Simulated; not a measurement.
A first try at a single point in a Gaussian basis of C₃H₈GeSi, SMILES CC#[C][GeH2][SiH3], using the DFT code, driven from Python.

The cells in order, each with its output:

In [1]:
```python
import json

import dft as az
from ase import Atoms
import numpy as np
```

In [2]:
```python
atoms = Atoms(["C", "C", "C", "Ge", "Si", "H", "H", "H", "H", "H", "H", "H", "H"], positions=[
    (2.9999, 0.7726, -0.2709),
    (1.7031, 0.1578, 0.0122),
    (0.6345, -0.3483, 0.2452),
    (-1.0454, -1.1409, 0.6098),
    (-2.7187, 0.1856, -0.2782),
    (3.5096, 1.0176, 0.6836),
    (2.8485, 1.7016, -0.8582),
    (3.6256, 0.0651, -0.8531),
    (-1.1041, -2.5489, -0.0354),
    (-1.2391, -1.261, 2.1429),
    (-4.0272, -0.4243, 0.0013),
    (-2.6573, 1.5218, 0.3324),
    (-2.5294, 0.3013, -1.7318),
])
molecule = az.Crystal.molecule_from_ase(atoms)
```

In [3]:
```python
setup = (
    molecule.calculation()
    .basis(gaussian="def2-SVP")
    .functional("B3LYP")
    .occupations("fermi_dirac", width=0.1)
    .forces()
)
print(setup.to_yaml())
trace = []
outcome = setup.session().plan().execute(on_event=trace.append)
report = outcome.report
```
```text
crystal:
  periodic: [false, false, false]
  atoms:
    - { symbol: C, position_ang: [2.9999, 0.7726, -0.2709] }
    - { symbol: C, position_ang: [1.7031, 0.1578, 0.0122] }
    - { symbol: C, position_ang: [0.6345, -0.3483, 0.2452] }
    - { symbol: Ge, position_ang: [-1.0454, -1.1409, 0.6098] }
    - { symbol: Si, position_ang: [-2.7187, 0.1856, -0.2782] }
    - { symbol: H, position_ang: [3.5096, 1.0176, 0.6836] }
    - { symbol: H, position_ang: [2.8485, 1.7016, -0.8582] }
    - { symbol: H, position_ang: [3.6256, 0.0651, -0.8531] }
    - { symbol: H, position_ang: [-1.1041, -2.5489, -0.0354] }
    - { symbol: H, position_ang: [-1.2391, -1.261, 2.1429] }
    - { symbol: H, position_ang: [-4.0272, -0.4243, 0.0013] }
    - { symbol: H, position_ang: [-2.6573, 1.5218, 0.3324] }
    - { symbol: H, position_ang: [-2.5294, 0.3013, -1.7318] }
basis:
  gaussian:
    orbitals: def2-SVP
hamiltonian:
  xc: b3lyp
scf:
  occupations:
    method: fermi_dirac
    width: 0.1
output:
  forces: true

Traceback (most recent call last):
  File "<cell 3>", line 10, in <module>
    outcome = setup.session().plan().execute(on_event=trace.append)
              ~~~~~~~~~~~~~^^
  ...
dft.RefusalError: invalid value for `basis.gaussian`: such a run doesn't read scf.occupations; remove what it names
```

Why does it end like this?

The fault: in this program a Gaussian-basis run takes no smearing. The correction:

```diff
--- before
+++ after
@@
     .functional("B3LYP")
-    .occupations("fermi_dirac", width=0.1)
     .forces()
```

Run as a notebook:

(earlier cells as before)

```python
setup = (
    molecule.calculation()
    .basis(gaussian="def2-SVP")
    .functional("B3LYP")
    .forces()
)
print(setup.to_yaml())
trace = []
outcome = setup.session().plan().execute(on_event=trace.append)
report = outcome.report
```

    crystal:
      periodic: [false, false, false]
      atoms:
        - { symbol: C, position_ang: [2.9999, 0.7726, -0.2709] }
        - { symbol: C, position_ang: [1.7031, 0.1578, 0.0122] }
        - { symbol: C, position_ang: [0.6345, -0.3483, 0.2452] }
        - { symbol: Ge, position_ang: [-1.0454, -1.1409, 0.6098] }
        - { symbol: Si, position_ang: [-2.7187, 0.1856, -0.2782] }
        - { symbol: H, position_ang: [3.5096, 1.0176, 0.6836] }
        - { symbol: H, position_ang: [2.8485, 1.7016, -0.8582] }
        - { symbol: H, position_ang: [3.6256, 0.0651, -0.8531] }
        - { symbol: H, position_ang: [-1.1041, -2.5489, -0.0354] }
        - { symbol: H, position_ang: [-1.2391, -1.261, 2.1429] }
        - { symbol: H, position_ang: [-4.0272, -0.4243, 0.0013] }
        - { symbol: H, position_ang: [-2.6573, 1.5218, 0.3324] }
        - { symbol: H, position_ang: [-2.5294, 0.3013, -1.7318] }
    basis:
      gaussian:
        orbitals: def2-SVP
    hamiltonian:
      xc: b3lyp
    output:
      forces: true

```python
type(outcome).__name__, type(report).__name__
```

    ('RunOutcome', 'dict')

```python
report["free_energy_ev"]
```

    -67625.54797382462

```python
report["positions_ang"]
```

    [[2.9999, 0.7726, -0.2709], [1.7031, 0.1578, 0.0122], [0.6345, -0.3483, 0.2452],
     [-1.0454, -1.1409, 0.6098], [-2.7187, 0.1856, -0.2782], [3.5096, 1.0176, 0.6836],
     [2.8485, 1.7016, -0.8582], [3.6256, 0.0651, -0.8531], [-1.1041, -2.5489, -0.0354],
     [-1.2391, -1.261, 2.1429], [-4.0272, -0.4243, 0.0013], [-2.6573, 1.5218, 0.3324],
     [-2.5294, 0.3013, -1.7318]]

```python
for event in trace:
    if event["event"] == "mean_field_evaluation" and event["data"]["evaluation"] <= 25:
        print("pass {evaluation:3d}  E = {energy_ev:.6f} eV  gradient {gradient_ev:.1e}".format(**event["data"]))
```

    pass   1  E = -67619.149736 eV  gradient 4.9e+01
    pass   2  E = -67616.531248 eV  gradient 5.8e+01
    pass   3  E = -67625.291791 eV  gradient 8.0e+00
    pass   4  E = -67625.361462 eV  gradient 6.8e+00
    pass   5  E = -67625.459231 eV  gradient 1.8e+00
    pass   6  E = -67625.467523 eV  gradient 3.4e-01
    pass   7  E = -67625.467657 eV  gradient 3.4e-01
    pass   8  E = -67625.547052 eV  gradient 4.2e-01
    pass   9  E = -67625.547619 eV  gradient 8.7e-02
    pass  10  E = -67625.547637 eV  gradient 3.7e-02
    pass  11  E = -67625.547641 eV  gradient 8.8e-03
    pass  12  E = -67625.547641 eV  gradient 8.9e-03
    pass  13  E = -67625.547641 eV  gradient 2.1e-03
    pass  14  E = -67625.547641 eV  gradient 2.9e-04
    pass  15  E = -67625.547641 eV  gradient 7.4e-05
    pass  16  E = -67625.547641 eV  gradient 7.5e-05
    pass  17  E = -67625.547641 eV  gradient 7.5e-05

```python
print(f"E = {report['free_energy_ev']:.6f} eV = {report['free_energy_ev'] / 27.211386246:.7f} Ha")
print("converged:", report["converged"], " doubts:", report["published_state_doubts"] or "none")

field = report["mean_field"]
print("<S^2> =", round(abs(field["state"]["spin_squared"]), 4), " all-electron relativity setting:", field["relativity"])
print("passes:", field["passes"])
if "symmetry" in field:
    print("occupied orbitals by irrep:", field["symmetry"]["occupied"])

symbols = [site.symbol for site in molecule.cartesian_sites]
print("forces (eV/A)")
for symbol, f in zip(symbols, report["forces_ev_ang"]):
    print(f"  {symbol:2s} {f[0]:9.4f} {f[1]:9.4f} {f[2]:9.4f}")
```

    E = -67625.547974 eV = -2485.1930498 Ha
    converged: True  doubts: none
    <S^2> = 0.0  all-electron relativity setting: none
    passes: {'evaluations': 15, 'products': 12}
    occupied orbitals by irrep: [{'A': 36}, {'A': 36}]
    forces (eV/A)
      C    -0.2787   -0.1228    0.0526
      C     1.3375    0.6623   -0.3080
      C    -1.0255   -0.6247    0.3060
      Ge    0.3068   -0.6228    0.3877
      Si   -0.3112    0.3037   -0.1998
      H     0.0317    0.0124   -0.3149
      H     0.2311   -0.1794    0.1289
      H    -0.0025    0.2898    0.1315
      H     0.0794    0.0368    0.1133
      H     0.0915   -0.0767   -0.0798
      H    -0.4160   -0.1363    0.0549
      H    -0.0394    0.3946    0.1437
      H    -0.0047    0.0630   -0.4161

```python
charges = report["charge_distribution"]
print("dipole moment", round(4.803205 * float(np.linalg.norm(charges["dipole_moment_e_ang"])), 3), "D")
print("Mulliken:", [(s, round(q, 3)) for s, q in zip(symbols, charges["mulliken_charges_e"])])
with open("c3h8gesi.json", "w") as handle:
    json.dump({k: report[k] for k in ("free_energy_ev", "reference_energy_ev", "n_occupied", "n_virtual")}, handle, indent=1)
```

    dipole moment 1.137 D
    Mulliken: [('C', 0.075), ('C', 0.069), ('C', -0.395), ('Ge', 0.233), ('Si', 0.267), ('H', 0.048), ('H', 0.048), ('H', 0.048), ('H', -0.076), ('H', -0.076), ('H', -0.083), ('H', -0.079), ('H', -0.079)]

It writes `c3h8gesi.json`:
```json
{
 "free_energy_ev": -67625.54797382462,
 "reference_energy_ev": -67625.54797382462,
 "n_occupied": [
  36,
  36
 ],
 "n_virtual": [
  96,
  96
 ]
}
```

Notes:
- Total energies depend on the basis set; only differences at equal settings carry meaning.
- The geometry is a force-field or estimated start, not a minimum of this method, and the basis set is short of its limit.
- b3lyp holds the VWN-RPA fit, as in Gaussian; the form of ORCA and Turbomole is b3lyp5.
- Early passes use coarser integrals and grids, so their energies can't be compared with the last.
- Wall time of the script: 6.8 s on 1 thread of Arm Neoverse V2 (shared host), peak memory 0.38 GiB.

(Lines on the test bed's own set-up are left out of the output.)
